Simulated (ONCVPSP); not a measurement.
# Pseudopotential generation for Co: ONCV, PBE

Aim: build the potential from the settings below, then test how well it stands in for the atom: other configurations, scattering, ghost states and the plane-wave cutoff that it needs.

Program: ONCVPSP 4.0.1.1 (patched build). Reference atom: PBE, scalar-relativistic, spherical and spin-unpolarised. All values are calculated.

## 1. Settings

Typed settings, in words:

```
element                 : cobalt (Co, Z = 27)
type                    : optimised norm-conserving Vanderbilt (ONCV)
frozen core             : [Ne]
valence charge          : 17
reference configuration : 3s2 3p6 3d7 4s2
partial waves           : 3s+4s: rc 1.40 bohr, ncon 4, nbas 9, qcut 9.5 1/bohr, 2 projectors; 3p: rc 0.85 bohr, ncon 4, nbas 7, qcut 8 1/bohr, 1 projector; 3d: rc 1.10 bohr, ncon 4, nbas 9, qcut 11.8 1/bohr, 2 projectors, debl 0.7 Ha
local potential         : polynomial inside 0.65 bohr (lpopt 3, dvloc0 0 Ha)
core correction         : polynomial model core, fcfact 0.5
```

The nodes and maxima of the atom's own shells, from an earlier all-electron run, set the scale for the radii.

All-electron outer shells of the reference configuration (PBE, scalar-relativistic, ld1.x):

| shell | level (eV) | outermost node (bohr) | outermost maximum (bohr) |
| --- | --- | --- | --- |
| 2p | -769.94 | – | 0.17 |
| 3s | -102.40 | 0.31 | 0.66 |
| 3p | -65.64 | 0.28 | 0.68 |
| 3d | -8.20 | – | 0.66 |
| 4s | -5.47 | 0.96 | 2.32 |
| 4p | -1.28 | 1.05 | 3.25 |

## 2. Generation

File Co.dat:

```
# ATOM AND REFERENCE CONFIGURATION
# atsym  z   nc   nv     iexc    psfile
  Co 27.00    3    4        4      upf
#
#   n    l    f
    1    0    2.00
    2    0    2.00
    2    1    6.00
    3    0    2.00
    3    1    6.00
    3    2    7.00
    4    0    2.00
#
# PSEUDOPOTENTIAL AND OPTIMIZATION
# lmax
    2
#
#   l,   rc,      ep,       ncon, nbas, qcut
    0    1.40    0.00    4    9    9.50
    1    0.85    0.00    4    7    8.00
    2    1.10    0.00    4    9   11.80
#
# LOCAL POTENTIAL
# lloc, lpopt,  rc(5),   dvloc0
    4    3    0.65    0.00
#
# VANDERBILT-KLEINMAN-BYLANDER PROJECTORs
# l, nproj, debl
    0    2    2.60
    1    1    1.30
    2    2    0.70
#
# MODEL CORE CHARGE
# icmod, fcfact, rcfact
    1    0.50    0.00
#
# LOG DERIVATIVE ANALYSIS
# epsh1, epsh2, depsh
   -5.00    5.00    0.04
#
# OUTPUT GRID
# rlmax, drl
    6.00    0.01
#
# TEST CONFIGURATIONS
# ncnf
    4
# nvcnf
#   n    l    f
    4
    3    0    2.00
    3    1    6.00
    3    2    7.00
    4    0    1.00
#
    4
    3    0    2.00
    3    1    6.00
    3    2    7.00
    4    0    0.00
#
    4
    3    0    2.00
    3    1    6.00
    3    2    6.00
    4    0    0.00
#
    4
    3    0    2.00
    3    1    6.00
    3    2    7.50
    4    0    1.50
#
```

Run with:

```
$ oncvpsp.x < Co.dat > Co.out
```

What the program wrote to Co.out (without the consistency checks and plot data):

```text
ONCVPSP  (Optimized Norm-Conservinng Vanderbilt PSeudopotential)
scalar-relativistic version 4.0.1.1, modified

#   n    l    f        energy (Ha)
    1    0    2.00    -2.7904129E+02
    2    0    2.00    -3.3037771E+01
    2    1    6.00    -2.8294827E+01
    3    0    2.00    -3.7633027E+00
    3    1    6.00    -2.4121014E+00
    3    2    7.00    -3.0149814E-01
    4    0    2.00    -2.0102196E-01

Reference configufation results
  iterations    28
  all-electron total energy (Ha)   -1.39314596D+03

Begin loop to  construct optimized pseudo wave functions
and semi-local pseudopoentials for all angular momenta

Calculating optimized projector #   1

 for l=   0

    Fraction of norm inside rc  0.967258
    Optimizing pswf for qcut=   9.50 a_B^-1,  ecut=  45.16 Ha
    Residual kinetic energy error=  2.79D-07 Ha

    Energy error per electron        Cutoff
         Ha          eV             Ha
         0.01000     0.27211       10.74
         0.00100     0.02721       26.46
         0.00010     0.00272       33.30
         0.00001     0.00027       38.45

Calculating optimized projector #   2

 for l=   0

    Fraction of norm inside rc  0.052276
    Optimizing pswf for qcut=   9.50 a_B^-1,  ecut=  45.16 Ha
    Residual kinetic energy error=  4.28D-07 Ha

    Energy error per electron        Cutoff
         Ha          eV             Ha
         0.01000     0.27211        7.68
         0.00100     0.02721       22.03
         0.00010     0.00272       31.72
         0.00001     0.00027       38.05

Calculating optimized projector #   1

 for l=   1

    Fraction of norm inside rc  0.600420
    Optimizing pswf for qcut=   8.00 a_B^-1,  ecut=  32.03 Ha
    Residual kinetic energy error=  2.42D-03 Ha

    Energy error per electron        Cutoff
         Ha          eV             Ha
         0.01000     0.27211       27.22
         0.00100     0.02721       47.53
         0.00010     0.00272      174.04
         0.00001     0.00027      212.48

   Wellstate for l =  2  n =  4
     eigenvalue =   0.3985
     asymptotic potential =   0.8985
     half-point radius =  5.3537

Calculating optimized projector #   1

 for l=   2

    Fraction of norm inside rc  0.628677
    Optimizing pswf for qcut=  11.81 a_B^-1,  ecut=  69.71 Ha
    Residual kinetic energy error=  2.60D-04 Ha

    Energy error per electron        Cutoff
         Ha          eV             Ha
         0.01000     0.27211       54.45
         0.00100     0.02721       63.82
         0.00010     0.00272      121.43
         0.00001     0.00027      257.40

Calculating optimized projector #   2

 for l=   2

    Fraction of norm inside rc  0.058125
    Optimizing pswf for qcut=  11.81 a_B^-1,  ecut=  69.71 Ha
    Residual kinetic energy error=  4.16D-05 Ha

    Energy error per electron        Cutoff
         Ha          eV             Ha
         0.01000     0.27211       44.51
         0.00100     0.02721       56.93
         0.00010     0.00272       66.32
         0.00001     0.00027       94.51

Construct Vanderbilt / Kleinmman-Bylander projectors

B matrix Hermiticity error, ll=   0
   1   2    3.5144E-04

  Orthonormal projector coefficients  1.7157E+01  2.6222E+00

B matrix Hermiticity error, ll=   2
   1   2    5.8000E-05

  Orthonormal projector coefficients -8.6520E+00 -3.6067E+00

Model core correction analysis
  based on d2Exc/dn_idn_j

d2excae - all-electron derivatives

   -4.327537D-02   -3.994223D-02   -2.823329D-02   -1.452238D-03
   -3.998923D-02   -3.809108D-02   -2.741376D-02   -1.336347D-03
   -2.849045D-02   -2.767111D-02   -2.294011D-02   -1.042589D-03
   -1.728943D-03   -1.691225D-03   -1.469574D-03   -1.511873D-04

d2excps - pseudofunction derivatives with no core correction

   -5.250640D-02   -4.064449D-02   -2.995215D-02   -2.206666D-03
   -4.069283D-02   -3.903133D-02   -3.031865D-02   -1.381997D-03
   -3.020937D-02   -3.057592D-02   -2.471479D-02   -1.054522D-03
   -2.483711D-03   -1.736879D-03   -1.481401D-03   -2.000906D-04

rms 2nd derivative error    2.671198E-03

Polynomial model core charge

d2excps - pseudofunction derivatives with core correction

   -3.862434D-02   -3.718616D-02   -2.889382D-02   -1.302445D-03
   -3.723287D-02   -3.755516D-02   -2.976277D-02   -1.153752D-03
   -2.915053D-02   -3.002002D-02   -2.450184D-02   -9.805212D-04
   -1.579012D-03   -1.508620D-03   -1.407392D-03   -1.416154D-04

rms 2nd derivative error    1.795449E-03

Pseudoatom total energy -145.202869

Diagnostic tests using Vanderbilt-Kleinman-Bylander pseudopotentials
  1 or more projectors used as specified by nproj input data

   l    rcore       rmatch      e in        delta e   norm test  slope test

   0   1.4015675   1.4441222  -3.7633027   0.0000051   1.0002022   1.0001812
   0   1.4015675   1.4441222  -0.2010220   0.0000037   1.0000332   1.0000260

   1   0.8530640   0.8789649  -2.4121014  -0.0000722   0.9999944   1.0000532

   2   1.1033030   1.1368017  -0.3014981  -0.0000030   1.0001218   1.0001276
   2   1.1033030   1.1368017   0.3985019  -0.0000050   1.0002427   1.0002427

 Testing for bound ghosts
   n   l    E NL Schr. Eq   E Basis Diag.   E Cutoff

   1   0       -3.763298       -3.763296    178.64
   2   0       -0.201018       -0.100298    178.64

   2   1       -2.412174       -2.407484    211.59

   3   2       -0.301501       -0.287004    363.86

 Testing for highly-localized positive-energy ghosts
       l    <radius>/rc     E Basis Diag.   E Cutoff

Test configuration 0

   n   l     f        eae           eps        diff
   1   0  2.0000 -279.04129361
   2   0  2.0000  -33.03777093
   2   1  6.0000  -28.29482653
   3   0  2.0000   -3.76330270   -3.76329755    5.14D-06
   3   1  6.0000   -2.41210144   -2.41217360   -7.22D-05
   3   2  7.0000   -0.30149814   -0.30150115   -3.01D-06
   4   0  2.0000   -0.20102196   -0.20101822    3.74D-06

    Total energies and differences
      AE_ref= -1.39314596D+03  AE_tst= -1.39314596D+03  dif=  0.00D+00
      PS_ref= -1.45202869D+02  PS_tst= -1.45202869D+02  dif= -1.05D-12
      PSP excitation error=  1.05D-12

Test configuration 1

   n   l     f        eae           eps        diff
   1   0  2.0000 -279.36759378
   2   0  2.0000  -33.35691557
   2   1  6.0000  -28.61456758
   3   0  2.0000   -4.08745788   -4.08754740   -8.95D-05
   3   1  6.0000   -2.73676600   -2.73679776   -3.18D-05
   3   2  7.0000   -0.62324404   -0.62338332   -1.39D-04
   4   0  1.0000   -0.46903058   -0.46899166    3.89D-05

    Total energies and differences
      AE_ref= -1.39314596D+03  AE_tst= -1.39281409D+03  dif=  3.32D-01
      PS_ref= -1.45202869D+02  PS_tst= -1.44870987D+02  dif=  3.32D-01
      PSP excitation error= -1.44D-05

Test configuration 2

   n   l     f        eae           eps        diff
   1   0  2.0000 -279.74961545
   2   0  2.0000  -33.72818336
   2   1  6.0000  -28.98672406
   3   0  2.0000   -4.46431717   -4.46477909   -4.62D-04
   3   1  6.0000   -3.11384592   -3.11391907   -7.31D-05
   3   2  7.0000   -0.99457889   -0.99496965   -3.91D-04

    Total energies and differences
      AE_ref= -1.39314596D+03  AE_tst= -1.39219723D+03  dif=  9.49D-01
      PS_ref= -1.45202869D+02  PS_tst= -1.44254132D+02  dif=  9.49D-01
      PSP excitation error= -1.26D-05

Test configuration 3

   n   l     f        eae           eps        diff
   1   0  2.0000 -280.48161099
   2   0  2.0000  -34.48219464
   2   1  6.0000  -29.73874515
   3   0  2.0000   -5.17238321   -5.17500436   -2.62D-03
   3   1  6.0000   -3.81319088   -3.81373548   -5.45D-04
   3   2  6.0000   -1.65982375   -1.65905143    7.72D-04

    Total energies and differences
      AE_ref= -1.39314596D+03  AE_tst= -1.39087905D+03  dif=  2.27D+00
      PS_ref= -1.45202869D+02  PS_tst= -1.42935879D+02  dif=  2.27D+00
      PSP excitation error= -8.02D-05

Test configuration 4

   n   l     f        eae           eps        diff
   1   0  2.0000 -278.94652011
   2   0  2.0000  -32.93115435
   2   1  6.0000  -28.18933915
   3   0  2.0000   -3.66790455   -3.66766680    2.38D-04
   3   1  6.0000   -2.31946675   -2.31929471    1.72D-04
   3   2  7.5000   -0.22212581   -0.22224192   -1.16D-04
   4   0  1.5000   -0.17973602   -0.17966916    6.69D-05

    Total energies and differences
      AE_ref= -1.39314596D+03  AE_tst= -1.39318126D+03  dif= -3.53D-02
      PS_ref= -1.45202869D+02  PS_tst= -1.45238209D+02  dif= -3.53D-02
      PSP excitation error=  3.95D-05
```

Wall time 5.1 s (1 thread of Neoverse-N1, shared host).

All-electron and pseudo partial waves u(r) = r·R(r), from the program's wave files:

| r (bohr) | 3p AE | 3p PS |
| --- | --- | --- |
| 0.070 | -0.4230 | 0.0331 |
| 0.140 | -0.6232 | 0.1293 |
| 0.210 | -0.4167 | 0.2775 |
| 0.280 | -0.0235 | 0.4590 |
| 0.350 | 0.3841 | 0.6508 |
| 0.420 | 0.7219 | 0.8318 |
| 0.490 | 0.9636 | 0.9864 |
| 0.560 | 1.1120 | 1.1027 |
| 0.630 | 1.1818 | 1.1710 |
| 0.700 | 1.1917 | 1.1876 |
| 0.770 | 1.1597 | 1.1593 |
| 0.840 | 1.1000 | 1.1000 |
| 0.910 | 1.0240 | 1.0240 |
| 0.980 | 0.9398 | 0.9398 |
| 1.050 | 0.8531 | 0.8531 |
| 1.120 | 0.7677 | 0.7677 |
| 1.190 | 0.6861 | 0.6861 |
| 1.260 | 0.6099 | 0.6099 |
| 1.330 | 0.5396 | 0.5396 |
| 1.400 | 0.4756 | 0.4756 |
| 1.470 | 0.4179 | 0.4179 |
| 1.540 | 0.3663 | 0.3663 |
| 1.610 | 0.3203 | 0.3203 |
| 1.680 | 0.2796 | 0.2796 |
| 1.750 | 0.2436 | 0.2436 |
| 1.820 | 0.2120 | 0.2120 |

Densities times 4π (e/bohr³); a dash where the program caps the true core:

| r (bohr) | pseudo valence | true core | model core |
| --- | --- | --- | --- |
| 0.070 | 16.47 | – | 546.2 |
| 0.210 | 27.9 | – | 376.3 |
| 0.350 | 46.78 | 99.87 | 96.55 |
| 0.490 | 55.73 | 10.6 | 10.6 |
| 0.630 | 46.69 | 1.036 | 1.036 |
| 0.770 | 29.9 | 0.09889 | 0.09889 |
| 0.910 | 16.76 | 0.009479 | 0.009479 |
| 1.050 | 9.29 | 0.0009158 | 0.0009158 |
| 1.190 | 5.234 | 8.953e-05 | 8.953e-05 |
| 1.330 | 3.039 | 8.851e-06 | 8.851e-06 |
| 1.470 | 1.854 | 9.034e-07 | 9.034e-07 |
| 1.610 | 1.198 | 1e-07 | 1e-07 |
| 1.750 | 0.819 | 0 | 0 |

## 3. The configuration tests of the same run

The tests as a table, with energies relative to 3s2 3p6 3d7 4s2.

| valence configuration | charge | ΔE all-electron (eV) | error AE − PS (meV) |
| --- | --- | --- | --- |
| 3s2 3p6 3d7 4s1 | +1 | 9.031 | -0.4 |
| 3s2 3p6 3d7 4s0 | +2 | 25.816 | -0.3 |
| 3s2 3p6 3d6 4s0 | +3 | 61.686 | -2.2 |
| 3s2 3p6 3d7.5 4s1.5 | 0 | -0.961 | +1.1 |

## 4. Logarithmic derivatives

Taken from the files of the generation run. The phase is arctan(r·R′/R) of the radial function R, unwrapped, with energies in Ha. A pole is an energy at which the radial function vanishes at the test radius. The pseudo phase is shifted by a multiple of π to meet the all-electron one at the reference energy. Levels narrower than the energy grid can be missing from the poles. The last column is the largest difference on the grid between −0.5 and +0.5 Ha.

```tsv
channel	radius (bohr)	reference (Ha)	poles AE	poles PS	window around the reference with phases within 0.05 rad (Ha)	largest difference near zero (rad)
s	1.42	-0.20	-3.40	-3.40	the whole range	0.000
p	0.86	-2.41	3.25	3.00	the whole range	0.003
d	1.12	-0.30	1.46	1.46	the whole range	0.000
```

Phases (rad) along the scan:

| E (Ha) | p AE | p PS | d AE | d PS |
| --- | --- | --- | --- | --- |
| -4.96 | -0.126 | -0.136 | 1.145 | 1.145 |
| -4.48 | -0.366 | -0.373 | 1.106 | 1.106 |
| -4.00 | -0.587 | -0.591 | 1.056 | 1.056 |
| -3.52 | -0.774 | -0.776 | 0.990 | 0.990 |
| -3.04 | -0.924 | -0.925 | 0.896 | 0.896 |
| -2.56 | -1.044 | -1.044 | 0.754 | 0.754 |
| -2.08 | -1.139 | -1.139 | 0.525 | 0.525 |
| -1.60 | -1.216 | -1.216 | 0.146 | 0.146 |
| -1.12 | -1.278 | -1.279 | -0.375 | -0.375 |
| -0.64 | -1.330 | -1.332 | -0.841 | -0.841 |
| -0.16 | -1.375 | -1.377 | -1.141 | -1.141 |
| 0.32 | -1.413 | -1.416 | -1.327 | -1.327 |
| 0.80 | -1.446 | -1.450 | -1.451 | -1.451 |
| 1.28 | -1.475 | -1.480 | -1.542 | -1.542 |
| 1.76 | -1.502 | -1.508 | -1.616 | -1.616 |
| 2.24 | -1.526 | -1.534 | -1.681 | -1.681 |
| 2.72 | -1.548 | -1.558 | -1.744 | -1.745 |
| 3.20 | -1.569 | -1.580 | -1.810 | -1.810 |
| 3.68 | -1.588 | -1.602 | -1.885 | -1.885 |
| 4.16 | -1.607 | -1.624 | -1.976 | -1.976 |
| 4.64 | -1.626 | -1.645 | -2.095 | -2.096 |

## 5. Plane-wave cutoff and ghosts

From the same output: the cutoffs (Ha) at which the residual kinetic energy of the hardest occupied pseudo-wave falls to 1 and 0.1 mHa per electron are 64 Ha and 174 Ha.

The program's own ghost test: no bound ghost flagged; no localised positive-energy state flagged.

Cutoff (Ha) at which the first wave of each channel reaches a given error (Ha per electron):

| error | s | p | d |
| --- | --- | --- | --- |
| 1.0e-02 | 10.7 | 27.2 | 54.5 |
| 3.2e-03 | 21.6 | 31.1 | 59.3 |
| 1.0e-03 | 26.5 | 47.5 | 63.8 |
| 3.2e-04 | 30.3 | 100.1 | 69.3 |
| 1.0e-04 | 33.3 | 174.0 | 121.4 |
| 3.2e-05 | 36.3 | 195.5 | 232.7 |
| 1.0e-05 | 38.5 | 212.5 | 257.4 |

## 6. Results

```
                                                quantity                          value
  cutoffs for 1 and 0.1 mHa per electron, occupied waves               64 Ha and 174 Ha
                                            bound ghosts                     none found
                                          GHOST(+) flags             none at low energy
                            largest test error (AE − PS)  -2.2 meV, for 3s2 3p6 3d6 4s0
largest phase difference near zero energy, channels read                      0.003 rad
 rms error of d²Exc/dn², without and with the model core              2.67 and 1.80 mHa
```

In words: The worst unpolarised test, 3s2 3p6 3d6 4s0, is off by 2.2 meV on 61.7 eV; by total energies transferability rates as very good. The potential is hard: the looser tolerance needs 64 Ha. The tighter tolerance needs 174 Ha, and converged work needs a cutoff nearer that. At the looser tolerance the 3d wave is the slowest; 3p needs 48 Ha. The program's ghost test flags no bound state. Near zero energy the phases of the channels with partial waves agree within 0.003 rad. These are tests on the free atom; a crystal test is still owed.
